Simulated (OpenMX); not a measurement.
HfGe:

```
Hf Ge
1.0
     3.93351    0.00000    0.00000
    -1.96675    3.40652    0.00000
     0.00000    0.00000    3.50962
Hf Ge
1 1
Cartesian
  0.0000 0.0000 1.7548
  0.0000 2.2710 1.7548
```

The cell was built by a generator and needn't be a form met in nature.

Base run:

- Program: OpenMX 3.8.5
- Functional: LDA
- Potentials or basis: OpenMX 2013 LDA set, Hf7.0-s3p2d2f1, Ge7.0-s3p2d2, grid cutoff 400 Ry
- k mesh: 7 × 7 × 7
- Occupations: fermi-dirac, width 0.05 eV
- Spin: no spin polarisation

Its results: pressure 32.3 GPa; largest force 0.006 eV/Å.

The run is repeated on the same cell with these changes: functional from LDA to PBE; potentials or basis from OpenMX 2013 LDA set, Hf7.0-s3p2d2f1, Ge7.0-s3p2d2, grid cutoff 400 Ry to OpenMX 2013 PBE set, Hf7.0-s3p2d2f1, Ge7.0-s3p2d2, grid cutoff 400 Ry. What comes out?

Pressure 39.2 GPa; largest force 0.012 eV/Å.

Caveats: the pressure on the cell as given is tens of GPa; the basis of atomic orbitals isn't converged, which shifts pressures, moduli and gaps.

Not every run made on this cell is shown here.

Wall time of the runs with 2 atoms in the input: LDA band structure, 78 s; PBE band structure, 81 s. They ran on one thread of Arm Neoverse V1. Launch command: `openmx HfGe.dat -nt 1 > HfGe.std`. Each time covers all that its run computed. The hosts were shared, so the times are rough.
